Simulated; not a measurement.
**Sn2TeSe: how the settings move a single-point run**

Aim: see which settings change the result for Sn2TeSe, by how much, and at what cost. The cell is built on a prototype (ordering on rocksalt) and needn't be the phase found in nature.

Method: reference: DFT, PBE, plane waves, PAW.

## Step 1: Starting point

It takes space group P4/mmm (No. 123, tetragonal). The conventional cell has a = 4.381 Å, b = 4.381 Å, c = 6.226 Å, α = 90.00°, β = 90.00°, γ = 90.00°. Around Se (site symmetry 4/mmm) lie 6 Sn at 3.10 to 3.11 Å. Sn (site symmetry 4/mmm) has 4 Te at 3.10 Å and 2 Se at 3.11 Å as nearest neighbours. Te (site symmetry 4/mmm) is surrounded by 6 Sn at 3.10 to 3.11 Å. Sn (site symmetry 4/mmm) is surrounded by 4 Se at 3.10 Å and 2 Te at 3.11 Å.

Structure file:

```cif
data_structure
_symmetry_space_group_name_H-M 'P4/mmm'
_symmetry_Int_Tables_number 123
_cell_length_a 4.3810
_cell_length_b 4.3810
_cell_length_c 6.2262
_cell_angle_alpha 90.000
_cell_angle_beta 90.000
_cell_angle_gamma 90.000
_cell_volume 119.50
loop_
_atom_site_label
_atom_site_type_symbol
_atom_site_symmetry_multiplicity
_atom_site_Wyckoff_symbol
_atom_site_fract_x
_atom_site_fract_y
_atom_site_fract_z
_atom_site_occupancy
Se1 Se 1 a 0.00000 0.00000 0.00000 1
Sn1 Sn 1 b 0.00000 0.00000 0.50000 1
Te1 Te 1 d 0.50000 0.50000 0.50000 1
Sn2 Sn 1 c 0.50000 0.50000 0.00000 1
```

## Step 2: The reference run

File input.yaml:

```yaml
crystal:
  lattice:
    - [4.3809765361, 0.0, 0.0]
    - [0.0, 4.3809765361, 0.0]
    - [0.0, 0.0, 6.2262160438]
  atoms:
    - { symbol: Se, position: [0.0, 0.0, 0.0] }
    - { symbol: Sn, position: [0.0, 0.0, 0.5] }
    - { symbol: Te, position: [0.5, 0.5, 0.5] }
    - { symbol: Sn, position: [0.5, 0.5, 0.0] }
kpoints:
  mp_grid: { grid: [4, 4, 4] }
hamiltonian:
  xc: pbe
scf:
  occupations: { method: fermi_dirac, width: 0.02 }
  n_extra_bands: 5
output:
  forces: true
  stress: true
  eigenvalues: true
```

Run with:

```sh
$ dft run input.yaml --threads 4 --pin off --max-ram 3686MiB --backend cpu --events-out ev --progress --plain --runs-dir out
```

The log of the run, cut to the lines that bear on the results:

```text
Warning: RAYON_NUM_THREADS=4 ignored (pool sized by the plan → 4); use --threads N
scf.n_extra_bands = 5 over 30 filled bands (N_el = 60.0): the run solves 35 bands
[...]
Pseudopotentials: kind: paw
Pseudopotential: Se, paw, valence charge 16, recommended cutoff 420 eV (normal), Se.paw
Pseudopotential: Sn, paw, valence charge 14, recommended cutoff 420 eV (normal), Sn.paw
Pseudopotential: Te, paw, valence charge 16, recommended cutoff 420 eV (normal), Te.paw
Functional definition: PBE
[...]
Crystal: 4 atoms, lattice volume = 119.499 Å³
Basis set: ecut = 420 eV, 2381 PW (Γ), exchange–correlation on 60×60×90 points (8 copies of the dense FFT grid, shifted against one another)
Bands: 35, of which v1, the nominal top of the filled ones, is band 30 counted from 1 (29 counted from 0)
Symmetry: 16 space group operations
Space group: P4/mmm (ITA 123), of the structure as read, at distance tolerance 4.9e-5 Å
k-points: 18 of 64
[...]
SCF iter   1: F=—  HF=-24498.785382 eV  |F-HF|=—  |Δ(HF+E_count)|=         —  Δρ=1.15e-3  dr2=3.63e-3  ethr=1.77e-3  ⟨swp⟩=8.8  Hψ=2816  notcnv=0
[...]
SCF iter   7: F=-24498.782827 eV  HF=-24498.782827 eV  |F-HF|=6.12e-9  |Δ(HF+E_count)|=   1.09e-8  Δρ=4.51e-6  dr2=2.18e-8  ethr=1.67e-10  ⟨swp⟩=8.8  Hψ=2936  notcnv=0
[...]
SCF converged after 7 iterations
Free energy (F): -24498.782827 eV
[...]
E sigma→0 (E₀):  -24498.782494 eV
Entropy (-TS):   -0.000665 eV (-0.166 meV/atom)
Fermi energy:    9.383823 eV
[...]
--- Forces (eV/Å), atoms counted from 1 ---
  atom   1  Se    -0.00000000     0.00000000     0.00000000
  atom   2  Sn     0.00000000     0.00000000     0.00000000
  atom   3  Te     0.00000000    -0.00000000    -0.00000000
  atom   4  Sn     0.00000000    -0.00000000    -0.00000000
[...]
--- Stress (GPa, compression-positive) ---
        0.797323      -0.000000      -0.000000
       -0.000000       0.797323      -0.000000
       -0.000000      -0.000000       0.396475
  P = ⅓ Tr σ = 0.6637 GPa (6.637 kbar)
--- Band table (eV; the first three rows and the last of 18) ---
[...]
```

Run time: 2.8 s. Hardware: 4 threads of Arm Neoverse N1, shared host; peak memory 0.5 GiB.

## Step 3: Changing settings: occupations.method cold, occupations.width 0.001

Edit input.yaml of step 2 so:

```diff
@@ -15,3 +15,3 @@
 scf:
-  occupations: { method: fermi_dirac, width: 0.02 }
+  occupations: { method: cold, width: 0.001 }
   n_extra_bands: 5
```

Run with:

```sh
$ dft run input.yaml --threads 4 --pin off --max-ram 3686MiB --backend cpu --events-out ev --progress --plain --runs-dir out
```

The log of the run, cut to the lines that bear on the results:

```text
Warning: RAYON_NUM_THREADS=4 ignored (pool sized by the plan → 4); use --threads N
scf.n_extra_bands = 5 over 30 filled bands (N_el = 60.0): the run solves 35 bands
[...]
[... 5 set-up lines as earlier in the session ...]
[...]
Crystal: 4 atoms, lattice volume = 119.499 Å³
Basis set: ecut = 420 eV, 2381 PW (Γ), exchange–correlation on 60×60×90 points (8 copies of the dense FFT grid, shifted against one another)
Bands: 35, of which v1, the nominal top of the filled ones, is band 30 counted from 1 (29 counted from 0)
[... 2 set-up lines as earlier in the session ...]
[...]
Free energy (F): -24498.782641 eV
[...]
E sigma→0 (E₀):  -24498.782641 eV
Fermi energy:    9.386076 eV
Step filling:    the computed levels leave a gap of 0.1037 eV = 103.7 smearing widths at the electron count; against every level under it full and every level over it empty, smearing changes F+E_penalty+E_count by +0.00e0 meV and its σ→0 estimate by +0.00e0 meV
[...]
--- Forces (eV/Å), atoms counted from 1 ---
  atom   1  Se    -0.00000000     0.00000000     0.00000000
  atom   2  Sn     0.00000000     0.00000000     0.00000000
  atom   3  Te     0.00000000    -0.00000000    -0.00000000
  atom   4  Sn     0.00000000    -0.00000000    -0.00000000
[...]
--- Stress (GPa, compression-positive) ---
        0.791549      -0.000000      -0.000000
       -0.000000       0.791549      -0.000000
       -0.000000      -0.000000       0.414838
  P = ⅓ Tr σ = 0.6660 GPa (6.660 kbar)
--- Band table (eV; the first three rows and the last of 18) ---
[...]
```

Wall time 3.1 s (4 threads of Arm Neoverse N1, shared host); peak memory 0.5 GiB.

Changing the smearing leaves the energy as it was (0.0 meV/atom).

## Step 4: Variant: ecutrho_ratio 12

Edit input.yaml of step 2 so:

```diff
@@ -17,2 +17,3 @@
   n_extra_bands: 5
+  max_iter: 53
 output:
@@ -21 +22,3 @@
   eigenvalues: true
+basis:
+  ecutrho_ratio: 12
```

Run with:

```sh
$ dft run input.yaml --threads 4 --pin off --max-ram 3686MiB --backend cpu --events-out ev --progress --plain --runs-dir out
```

The log of the run, cut to the lines that bear on the results:

```text
Warning: RAYON_NUM_THREADS=4 ignored (pool sized by the plan → 4); use --threads N
scf.n_extra_bands = 5 over 30 filled bands (N_el = 60.0): the run solves 35 bands
[...]
[... 5 set-up lines as earlier in the session ...]
[...]
Crystal: 4 atoms, lattice volume = 119.499 Å³
Basis set: ecut = 420 eV, 2381 PW (Γ), exchange–correlation on 108×108×150 points (8 copies of the dense FFT grid, shifted against one another)
Bands: 35, of which v1, the nominal top of the filled ones, is band 30 counted from 1 (29 counted from 0)
[... 2 set-up lines as earlier in the session ...]
k-points: 18 of 64
[...]
SCF iter   1: F=—  HF=-24498.785323 eV  |F-HF|=—  |Δ(HF+E_count)|=         —  Δρ=1.15e-3  dr2=3.63e-3  ethr=1.77e-3  ⟨swp⟩=8.8  Hψ=2816  notcnv=0
[...]
SCF iter   7: F=-24498.782813 eV  HF=-24498.782813 eV  |F-HF|=5.90e-9  |Δ(HF+E_count)|=   1.03e-8  Δρ=4.52e-6  dr2=2.19e-8  ethr=1.67e-10  ⟨swp⟩=8.8  Hψ=2940  notcnv=0
[...]
SCF converged after 7 iterations
Free energy (F): -24498.782813 eV
[...]
E sigma→0 (E₀):  -24498.782480 eV
Entropy (-TS):   -0.000665 eV (-0.166 meV/atom)
Fermi energy:    9.383823 eV
[...]
--- Forces (eV/Å), atoms counted from 1 ---
  atom   1  Se    -0.00000000    -0.00000000     0.00000000
  atom   2  Sn     0.00000000    -0.00000000     0.00000000
  atom   3  Te     0.00000000    -0.00000000    -0.00000000
  atom   4  Sn    -0.00000000    -0.00000000    -0.00000000
[...]
--- Stress (GPa, compression-positive) ---
        0.797323      -0.000000      -0.000000
       -0.000000       0.797323      -0.000000
       -0.000000      -0.000000       0.396474
  P = ⅓ Tr σ = 0.6637 GPa (6.637 kbar)
--- Band table (eV; the first three rows and the last of 18) ---
[...]
```

Run time: 3.4 s. Hardware: 4 threads of Arm Neoverse N1, shared host; peak memory 0.69 GiB.

Changing the numerical grids leaves the energy as it was (0.0 meV/atom).

## Step 5: The same system, input altered

Edit input.yaml of step 2 so:

```diff
@@ -17,2 +17,4 @@
   n_extra_bands: 5
+  convergence: { dr2_threshold: 0.0001 }
+  max_iter: 66
 output:
```

Run with:

```sh
$ dft run input.yaml --threads 4 --pin off --max-ram 3686MiB --backend cpu --events-out ev --progress --plain --runs-dir out
```

The log of the run, cut to the lines that bear on the results:

```text
Warning: scf.convergence.dr2_threshold = 1e-4 eV is looser than this run's default, which is 1e-7 eV or tighter. The error in the forces grows as the threshold's square root, so leave the key out unless less accurate forces are enough
Warning: output.stress: scf.convergence.dr2_threshold = 1e-4 eV is looser than the 4e-10 eV advised for a printed stress (1e-10 eV for each atom of the cell: 4). What an SCF threshold leaves in a stress goes as its square root, and in the free energy as the threshold itself, and one [...]
Warning: RAYON_NUM_THREADS=4 ignored (pool sized by the plan → 4); use --threads N
scf.n_extra_bands = 5 over 30 filled bands (N_el = 60.0): the run solves 35 bands
[...]
[... 5 set-up lines as earlier in the session ...]
[...]
Crystal: 4 atoms, lattice volume = 119.499 Å³
[...]
k-points: 18 of 64
[...]
SCF iter   1: F=—  HF=-24498.785382 eV  |F-HF|=—  |Δ(HF+E_count)|=         —  Δρ=1.15e-3  dr2=3.63e-3  ethr=1.77e-3  ⟨swp⟩=8.8  Hψ=2816  notcnv=0
[...]
SCF iter   6: F=-24498.782827 eV  HF=-24498.782827 eV  |F-HF|=2.29e-7  |Δ(HF+E_count)|=   4.80e-7  Δρ=1.68e-5  dr2=3.87e-7  ethr=3.43e-9  ⟨swp⟩=4.8  Hψ=2226  notcnv=0
the search or the solves at the SCF's close may have found levels that the self-consistency loop had missed (the run counts none). By its estimate they hold under 1e-12 electrons; where the run keeps them, the occupations were computed again with them
[...]
SCF converged after 6 iterations
Free energy (F): -24498.782827 eV
[...]
E sigma→0 (E₀):  -24498.782493 eV
Entropy (-TS):   -0.000667 eV (-0.167 meV/atom)
Fermi energy:    9.384034 eV
[...]
--- Forces (eV/Å), atoms counted from 1 ---
  atom   1  Se    -0.00000000     0.00000000     0.00000000
  atom   2  Sn     0.00000000     0.00000000     0.00000000
  atom   3  Te     0.00000000    -0.00000000    -0.00000000
  atom   4  Sn    -0.00000000    -0.00000000    -0.00000000
[...]
--- Stress (GPa, compression-positive) ---
        0.797091      -0.000000      -0.000000
       -0.000000       0.797091      -0.000000
       -0.000000      -0.000000       0.396489
  P = ⅓ Tr σ = 0.6636 GPa (6.636 kbar)
--- Band table (eV; the first three rows and the last of 18) ---
[...]
```

It took 3.1 s on 4 threads of Arm Neoverse N1, shared host; peak memory 0.5 GiB.

## Step 6: Can this result be trusted?

This run ends as converged, with warnings (force scf threshold loose, stress scf threshold loose). Its log warns: «scf.convergence.dr2_threshold = 1e-4 eV is looser than this run's default, which is 1e-7 eV or tighter. The error in the forces grows as the threshold's square root ...»

The threshold asked is loose, but the program put off the close and ended at dr2 = 3.9e-7, so little accuracy was lost here.

To undo it: delete scf.convergence.dr2_threshold (the default then holds).

With the changed convergence setting the energy agrees within 0.5 meV/atom. Cost: 6 SCF cycles against 7.

## Step 7: Variant: xc r2scan

Edit input.yaml of step 2 so:

```diff
@@ -13,3 +13,3 @@
 hamiltonian:
-  xc: pbe
+  xc: r2scan
 scf:
```

Run with:

```sh
$ dft run input.yaml --threads 4 --pin off --max-ram 3686MiB --backend cpu --events-out ev --progress --plain --runs-dir out
```

The log of the run, cut to the lines that bear on the results:

```text
Warning: RAYON_NUM_THREADS=4 ignored (pool sized by the plan → 4); use --threads N
scf.n_extra_bands = 5 over 30 filled bands (N_el = 60.0): the run solves 35 bands
[...]
[... 1 set-up line as earlier in the session ...]
Pseudopotential: Se, paw, valence charge 16, recommended cutoff 500 eV (meta_gga), Se.paw
Pseudopotential: Sn, paw, valence charge 14, recommended cutoff 500 eV (meta_gga), Sn.paw
Pseudopotential: Te, paw, valence charge 16, recommended cutoff 500 eV (meta_gga), Te.paw
Functional definition: r2SCAN
[...]
Crystal: 4 atoms, lattice volume = 119.499 Å³
Basis set: ecut = 500 eV, 2991 PW (Γ), exchange–correlation on 128×128×192 points (64 copies of the dense FFT grid, shifted against one another)
Bands: 35, of which v1, the nominal top of the filled ones, is band 30 counted from 1 (29 counted from 0)
[... 1 set-up line as earlier in the session ...]
[...]
SCF iter   1: F=—  HF=-24551.421561 eV  |F-HF|=—  |Δ(HF+E_count)|=         —  Δρ=4.00e-3  dr2=2.18e-2  dr2_τ=2.13e-3  ethr=1.77e-3  ⟨swp⟩=8.5  Hψ=2801  notcnv=0
[...]
SCF iter   7: F=-24551.435427 eV  HF=-24551.435427 eV  |F-HF|=1.04e-8  |Δ(HF+E_count)|=   1.86e-7  Δρ=4.18e-6  dr2=1.86e-8  dr2_τ=3.27e-10  ethr=1.67e-10  ⟨swp⟩=9.2  Hψ=2960  notcnv=0
[...]
SCF converged after 7 iterations
Free energy (F): -24551.435427 eV
[...]
E sigma→0 (E₀):  -24551.435245 eV
Entropy (-TS):   -0.000364 eV (-0.091 meV/atom)
Fermi energy:    9.401033 eV
[...]
--- Forces (eV/Å), atoms counted from 1 ---
  atom   1  Se    -0.00000000     0.00000000     0.00000000
  atom   2  Sn     0.00000000     0.00000000     0.00000000
  atom   3  Te     0.00000000    -0.00000000    -0.00000000
  atom   4  Sn    -0.00000000    -0.00000000    -0.00000000
[...]
--- Stress (GPa, compression-positive) ---
       -0.078682      -0.000000      -0.000000
       -0.000000      -0.078682       0.000000
       -0.000000       0.000000      -0.511790
  P = ⅓ Tr σ = -0.2231 GPa (-2.231 kbar)
--- Band table (eV; the first three rows and the last of 18) ---
[...]
```

Run time: 6.3 s. Hardware: 4 threads of Arm Neoverse N1, shared host; peak memory 0.7 GiB.

A change of functional puts the total energy on another scale; the pressure goes from 0.7 to -0.2 GPa and the gap on the mesh goes from 0.11 to 0.14 eV. At this fixed cell a lower pressure means that this functional prefers a smaller volume than the reference. Cost: 6.3 s against 2.8 s.

## Step 8: Changing settings: ecutwfc 250

Edit input.yaml of step 2 so:

```diff
@@ -21 +21,3 @@
   eigenvalues: true
+basis:
+  ecutwfc: 250
```

Run with:

```sh
$ dft run input.yaml --threads 4 --pin off --max-ram 3686MiB --backend cpu --events-out ev --progress --plain --runs-dir out
```

The log of the run, cut to the lines that bear on the results:

```text
Warning: basis.ecutwfc = 250 eV is below the records' recommended 420 eV, and the density's cutoff is lower with it unless basis.ecutrho_ratio is high enough to keep the records' density cutoff: compare with a run at a higher cutoff
Warning: RAYON_NUM_THREADS=4 ignored (pool sized by the plan → 4); use --threads N
scf.n_extra_bands = 5 over 30 filled bands (N_el = 60.0): the run solves 35 bands
[...]
[... 5 set-up lines as earlier in the session ...]
[...]
Crystal: 4 atoms, lattice volume = 119.499 Å³
Basis set: ecut = 250 eV, 1057 PW (Γ), exchange–correlation on 48×48×72 points (8 copies of the dense FFT grid, shifted against one another)
Bands: 35, of which v1, the nominal top of the filled ones, is band 30 counted from 1 (29 counted from 0)
[... 2 set-up lines as earlier in the session ...]
k-points: 18 of 64
[...]
SCF iter   1: F=—  HF=-24496.633919 eV  |F-HF|=—  |Δ(HF+E_count)|=         —  Δρ=9.35e-3  dr2=4.25e-2  ethr=1.77e-3  ⟨swp⟩=8.0  Hψ=2566  notcnv=0
[...]
SCF iter   7: F=-24496.545667 eV  HF=-24496.545667 eV  |F-HF|=1.03e-8  |Δ(HF+E_count)|=   3.07e-7  Δρ=5.08e-6  dr2=5.16e-8  ethr=1.67e-10  ⟨swp⟩=7.9  Hψ=2457  notcnv=0
[...]
SCF converged after 7 iterations
Free energy (F): -24496.545667 eV
[...]
E sigma→0 (E₀):  -24496.545355 eV
Entropy (-TS):   -0.000624 eV (-0.156 meV/atom)
Fermi energy:    9.363924 eV
[...]
--- Forces (eV/Å), atoms counted from 1 ---
  atom   1  Se    -0.00000000     0.00000000     0.00000000
  atom   2  Sn     0.00000000    -0.00000000     0.00000000
  atom   3  Te     0.00000000    -0.00000000    -0.00000000
  atom   4  Sn    -0.00000000    -0.00000000    -0.00000000
[...]
--- Stress (GPa, compression-positive) ---
        0.974395      -0.000000      -0.000000
       -0.000000       0.974395      -0.000000
       -0.000000      -0.000000       0.593176
  P = ⅓ Tr σ = 0.8473 GPa (8.473 kbar)
--- Band table (eV; the first three rows and the last of 18) ---
[...]
```

Wall time 1.4 s (4 threads of Arm Neoverse N1, shared host); peak memory 0.41 GiB.

Changing the cutoff moves the energy by +559.3 meV/atom. The lower cutoff gives the higher energy: the smaller basis describes the state less well. The log warns that the cutoff is under what these potentials recommend, so the shift is basis error. Cost: 1.4 s against 2.8 s.

## Step 9: Variant: mixing.ndim 30

Edit input.yaml of step 2 so:

```diff
@@ -17,2 +17,4 @@
   n_extra_bands: 5
+  mixing: { ndim: 30 }
+  max_iter: 90
 output:
```

Run with:

```sh
$ dft run input.yaml --threads 4 --pin off --max-ram 3686MiB --backend cpu --events-out ev --progress --plain --runs-dir out
```

The log of the run, cut to the lines that bear on the results:

```text
Warning: RAYON_NUM_THREADS=4 ignored (pool sized by the plan → 4); use --threads N
scf.n_extra_bands = 5 over 30 filled bands (N_el = 60.0): the run solves 35 bands
[...]
[... 5 set-up lines as earlier in the session ...]
[...]
Crystal: 4 atoms, lattice volume = 119.499 Å³
Basis set: ecut = 420 eV, 2381 PW (Γ), exchange–correlation on 60×60×90 points (8 copies of the dense FFT grid, shifted against one another)
Bands: 35, of which v1, the nominal top of the filled ones, is band 30 counted from 1 (29 counted from 0)
[... 2 set-up lines as earlier in the session ...]
k-points: 18 of 64
[...]
SCF iter   1: F=—  HF=-24498.785382 eV  |F-HF|=—  |Δ(HF+E_count)|=         —  Δρ=1.15e-3  dr2=3.63e-3  ethr=1.77e-3  ⟨swp⟩=8.8  Hψ=2816  notcnv=0
[...]
SCF iter   7: F=-24498.782827 eV  HF=-24498.782827 eV  |F-HF|=1.39e-8  |Δ(HF+E_count)|=   2.12e-7  Δρ=3.79e-6  dr2=1.81e-8  ethr=1.67e-10  ⟨swp⟩=9.1  Hψ=2958  notcnv=0
[...]
SCF converged after 7 iterations
Free energy (F): -24498.782827 eV
[...]
E sigma→0 (E₀):  -24498.782494 eV
Entropy (-TS):   -0.000666 eV (-0.166 meV/atom)
Fermi energy:    9.383800 eV
[...]
--- Forces (eV/Å), atoms counted from 1 ---
  atom   1  Se    -0.00000000     0.00000000     0.00000000
  atom   2  Sn     0.00000000     0.00000000     0.00000000
  atom   3  Te     0.00000000    -0.00000000    -0.00000000
  atom   4  Sn    -0.00000000    -0.00000000    -0.00000000
[...]
--- Stress (GPa, compression-positive) ---
        0.797385      -0.000000      -0.000000
       -0.000000       0.797385      -0.000000
       -0.000000      -0.000000       0.396517
  P = ⅓ Tr σ = 0.6638 GPa (6.638 kbar)
--- Band table (eV; the first three rows and the last of 18) ---
[...]
```

Wall time 2.7 s (4 threads of Arm Neoverse N1, shared host); peak memory 0.5 GiB.

Energy and cycle count are those of the reference, so the change (mixing) left the result and the number of cycles as they were.

## Step 10: Side by side

| run | ending | energy change | pressure (GPa) | gap (eV) | force (eV/Å) | cycles | time |
| --- | --- | --- | --- | --- | --- | --- | --- |
| reference | converged | 0 | 0.7 | 0.11 | 0.00 | 7 | 2.8 s |
| 1: occupations.method cold, occupations.width 0.001 | converged | 0.0 meV/atom (σ→0) | 0.7 | 0.10 | 0.00 | 7 | 3.1 s |
| 2: ecutrho_ratio 12 | converged | 0.0 meV/atom | 0.7 | 0.11 | 0.00 | 7 | 3.4 s |
| 3: dr2_threshold 0.0001 | converged | 0.0 meV/atom | 0.7 | 0.11 | 0.00 | 6 | 3.1 s |
| 4: xc r2scan | converged | not comparable | -0.2 | 0.14 | 0.00 | 7 | 6.3 s |
| 5: ecutwfc 250 | converged | +559.3 meV/atom | 0.8 | 0.11 | 0.00 | 7 | 1.4 s |
| 6: mixing.ndim 30 | converged | 0.0 meV/atom | 0.7 | 0.11 | 0.00 | 7 | 2.7 s |

Residual by cycle in the longest SCF loop of each run; runs are numbered as in the table. The quantity is the density residual dr2, in eV.

```csv
cycle,reference,run 1,run 2,run 3,run 4,run 5,run 6
1,0.00363,0.00385,0.00363,0.00363,0.0218,0.0425,0.00363
2,8.5e-4,9.5e-4,8.5e-4,8.5e-4,0.00469,0.00908,9.0e-4
3,5.9e-5,6.4e-5,5.9e-5,5.9e-5,5.9e-4,8.9e-4,9.5e-5
4,1.3e-5,1.2e-5,1.3e-5,1.3e-5,2.3e-5,8.9e-5,1.2e-4
5,2.0e-6,1.9e-6,2.1e-6,2.1e-6,3.6e-6,4.9e-6,2.8e-6
6,3.9e-7,4.0e-7,3.9e-7,3.9e-7,2.4e-7,3.4e-7,3.5e-7
7,2.2e-8,2.2e-8,2.2e-8,-,1.9e-8,5.2e-8,1.8e-8
```

What this shows: Run 5 ran under the cutoff that the potentials recommend, as the log warns, so basis error is mixed into its values, and swamps them where the cutoff is far short. Of the variants the dearest is «xc r2scan» (6.3 s), the cheapest «ecutwfc 250» (1.4 s), on a shared host. The gap of the reference lacks spin-orbit coupling, though the cell holds Te.
